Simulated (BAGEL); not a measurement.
**SnH2Cl2 (SMILES [Cl][SnH2][Cl]), step by step**

Aim: the energy (HF/x2c-SVPall), then the energy (NEVPT2(2,2)/x2c-SVPall) of SnH2Cl2. 

Program for the calculation: BAGEL 1.2.2.

1 further run of the same task is left out (set aside as unsound or not needed).

### 1 The structure to begin with

The species is SnH2Cl2 (5 atoms), meant as a singlet with charge 0. SMILES: `[Cl][SnH2][Cl]`. The Sn2–H5 distance was set to 3.221 Å, away from the relaxed value. At this shape a bond of the SMILES string is far longer than usual.

Bond lengths: Cl1–Sn2 2.316 Å, Sn2–Cl3 2.316 Å, Sn2–H4 1.695 Å. Angles: Cl1–Sn2–Cl3 106.5°, Cl1–Sn2–H4 107.8°, Cl3–Sn2–H4 107.8°.

### 2 A single-point energy at HF/x2c-SVPall (DKH2, density fitting with AutoAux) (run 1)

The input, input.json:

```json
{ "bagel" : [

{
  "title" : "molecule",
  "basis" : "x2c-svpall.json",
  "df_basis" : "x2c-svpall-autoaux.json",
  "dkh" : true,
  "geometry" : [
    { "atom" : "Cl", "xyz" : [    -5.27809010,    -1.95866900,     0.56082536 ] },
    { "atom" : "Sn", "xyz" : [    -1.52188149,    -1.53669316,    -1.64618578 ] },
    { "atom" : "Cl", "xyz" : [    -2.35865221,     1.10589985,    -5.03351986 ] },
    { "atom" : "H", "xyz" : [    -0.74747172,    -4.41550194,    -2.81913879 ] },
    { "atom" : "H", "xyz" : [     2.45853369,     1.29691904,     1.98307860 ] }
  ]
},

{ "title" : "hf", "charge" : 0 },

{ "title" : "print", "file" : "orbitals.molden", "orbitals" : true }

]}
```

The basis set x2c-SVPall is read from a file made from the Basis Set Exchange's data (not shown).

Launch:

```bash
$ BAGEL_NUM_THREADS=1 BAGEL input.json > input.out
```

Standard output:

```text
* using 1 threads per process

  ===============================================================
  ===============================================================

  *** Geometry ***

  { "atom" : "Cl", "xyz" : [     -5.278090,     -1.958669,      0.560825 ] },
  { "atom" : "Sn", "xyz" : [     -1.521881,     -1.536693,     -1.646186 ] },
  { "atom" : "Cl", "xyz" : [     -2.358652,      1.105900,     -5.033520 ] },
  { "atom" : "H", "xyz" : [     -0.747472,     -4.415502,     -2.819139 ] },
  { "atom" : "H", "xyz" : [      2.458534,      1.296919,      1.983079 ] },

  Number of auxiliary basis functions:      714

  Since a DF basis is specified, we compute 2- and 3-index integrals:
    o Being stored without compression. Storage requirement is 0.038 GB

  Number of basis functions:       82
  Number of electrons      :       86

    * METHOD: MOLECULE                             0.46

  *** RHF ***

  === Nuclear Repulsion ===
   463.0501129775

      * DIIS with orbital gradients will be used.

  === RHF iteration (x2c-svpall.json) ===
      0      -7094.00545416          0.00718602           0.25
      1      -7094.05093747          0.00380999           0.24
      2      -7094.06444753          0.00050406           0.24
      3      -7094.06493875          0.00014679           0.24
      4      -7094.06498958          0.00004906           0.26
      5      -7094.06499542          0.00001089           0.26
      6      -7094.06499571          0.00000252           0.24
      7      -7094.06499572          0.00000066           0.25
      8      -7094.06499572          0.00000026           0.24
      9      -7094.06499572          0.00000006           0.25
     10      -7094.06499572          0.00000002           0.24
     11      -7094.06499572          0.00000001           0.23
    * SCF iteration converged.

    * Permanent dipole moment:
           (   -0.270541,     0.872526,     0.336800) a.u.

    * METHOD: HF                                   3.49

    * METHOD: PRINT                                0.01

  ===============================================================
```

Wall time 4.2 s (1 thread of Arm Neoverse V2, shared host); peak memory 0.18 GiB.

### 3 The energy at NEVPT2(2,2)/x2c-SVPall (DKH2, density fitting with AutoAux) (run 2)

The input, job.json:

```json
{ "bagel" : [

{
  "title" : "molecule",
  "basis" : "x2c-svpall.json",
  "df_basis" : "x2c-svpall-autoaux.json",
  "angstrom" : false,
  "dkh" : true,
  "geometry" : [
    { "atom" : "Cl", "xyz" : [    -5.27809010,    -1.95866900,     0.56082536 ] },
    { "atom" : "Sn", "xyz" : [    -1.52188149,    -1.53669316,    -1.64618578 ] },
    { "atom" : "Cl", "xyz" : [    -2.35865221,     1.10589985,    -5.03351986 ] },
    { "atom" : "H", "xyz" : [    -0.74747172,    -4.41550194,    -2.81913879 ] },
    { "atom" : "H", "xyz" : [     2.45853369,     1.29691904,     1.98307860 ] }
  ]
},

{
  "title" : "hf",
  "charge" : 0
},

{
  "title" : "nevpt2",
  "nstate" : 1,
  "nact" : 2,
  "nclosed" : 42,
  "charge" : 0,
  "active" : [43, 44],
  "maxiter" : 200,
  "natocc" : true,
  "ncore" : 28
},

{
  "title" : "print",
  "file" : "orbitals.molden",
  "orbitals" : true
}

]}
```

The basis set x2c-SVPall is read from a file made from the Basis Set Exchange's data (not shown).

Launch:

```bash
$ BAGEL_NUM_THREADS=1 BAGEL job.json > job.out
```

Standard output:

```text
* using 1 threads per process

  ===============================================================
  ===============================================================

  *** Geometry ***

  { "atom" : "Cl", "xyz" : [     -5.278090,     -1.958669,      0.560825 ] },
  { "atom" : "Sn", "xyz" : [     -1.521881,     -1.536693,     -1.646186 ] },
  { "atom" : "Cl", "xyz" : [     -2.358652,      1.105900,     -5.033520 ] },
  { "atom" : "H", "xyz" : [     -0.747472,     -4.415502,     -2.819139 ] },
  { "atom" : "H", "xyz" : [      2.458534,      1.296919,      1.983079 ] },

  Number of auxiliary basis functions:      714

  Since a DF basis is specified, we compute 2- and 3-index integrals:
    o Being stored without compression. Storage requirement is 0.038 GB

  Number of basis functions:       82
  Number of electrons      :       86

    * METHOD: MOLECULE                             0.46

  *** RHF ***

  === Nuclear Repulsion ===
   463.0501129775

      * DIIS with orbital gradients will be used.

  === RHF iteration (x2c-svpall.json) ===
      0      -7094.00545416          0.00718602           0.25
      1      -7094.05093747          0.00380999           0.24
      2      -7094.06444753          0.00050406           0.24
      3      -7094.06493875          0.00014679           0.25
      4      -7094.06498958          0.00004906           0.24
      5      -7094.06499542          0.00001089           0.24
      6      -7094.06499571          0.00000252           0.24
      7      -7094.06499572          0.00000066           0.24
      8      -7094.06499572          0.00000026           0.24
      9      -7094.06499572          0.00000006           0.23
     10      -7094.06499572          0.00000002           0.23
     11      -7094.06499572          0.00000001           0.25
    * SCF iteration converged.

    * Permanent dipole moment:
           (   -0.270541,     0.872526,     0.336800) a.u.

    * METHOD: HF                                   3.45

    * freezing 28 orbitals
  ---------------------------
      CASSCF calculation
  ---------------------------

    ==== Active orbitals : =====
         Orbital 43
         Orbital 44
    ============================

    * nstate   :      1
    * nclosed  :     42
    * nact     :      2
    * nvirt    :     38
  === CASSCF iteration (x2c-svpall.json) ===

    * Using the second-order algorithm

      0  0     -7094.11665107     4.43e-03      0.05

      1  0     -7094.13841766     5.79e-04      1.01

      2  0     -7094.13874152     1.40e-04      0.96

      3  0     -7094.13875402     3.88e-05      0.96

      4  0     -7094.13875494     1.06e-05      0.92

      5  0     -7094.13875501     2.87e-06      0.91

      6  0     -7094.13875501     7.77e-07      0.88

      7  0     -7094.13875501     2.11e-07      0.89

      8  0     -7094.13875501     5.72e-08      0.80

      9  0     -7094.13875501     1.55e-08      0.77

     10  0     -7094.13875501     4.21e-09      0.72

    * Second-order optimization converged. *

     guess   0:   closed 1.                   open ..

  === FCI iteration ===

      0  0     -7094.05630884     7.45e-02      0.00
      1  0     -7094.13825905     6.28e-03      0.00
      2  0 *   -7094.13875501     6.70e-16      0.00

     * ci vector, state   0, <S^2> = 0.0000
       2.     0.8748021458
       .2    -0.4844803460

  === DF-NEVPT2 calculation ===

    * 3-index integral transformation done
    * assembly done

      NEVPT2 correlation energy:   -0.3903816767      0.09

          (+0)     -0.3182544969
          (+0)'    -0.0341284824
          (+1)     -0.0118644017
          (+1)'    -0.0063158686
          (+2)     -0.0001683043
          (-1)     -0.0168751180
          (-1)'    -0.0020150401
          (-2)     -0.0007599646

      NEVPT2 total energy:       -7094.5291366871

    * METHOD: NEVPT2                               9.87

    * METHOD: PRINT                                0.01

  ===============================================================
```

It took 14 s on 1 thread of Arm Neoverse V2, shared host; peak memory 0.21 GiB.

### 4 Outcome

| quantity | value |
| --- | --- |
| run 1, HF/x2c-SVPall: total energy | -7094.06500 Eh |
| run 1, HF/x2c-SVPall: dipole moment | 2.47 D |
| run 1, HF/x2c-SVPall: HOMO energy | -8.98 eV |
| run 1, HF/x2c-SVPall: LUMO energy | -1.74 eV |
| run 1, HF/x2c-SVPall: HOMO–LUMO gap | 7.24 eV |
| run 2, NEVPT2(2,2)/x2c-SVPall: total energy | -7094.52914 Eh |

**Reading.** One bond (run 1, HF/x2c-SVPall) is far stretched, which a spin-restricted single reference describes badly; a broken-symmetry solution may lie lower.
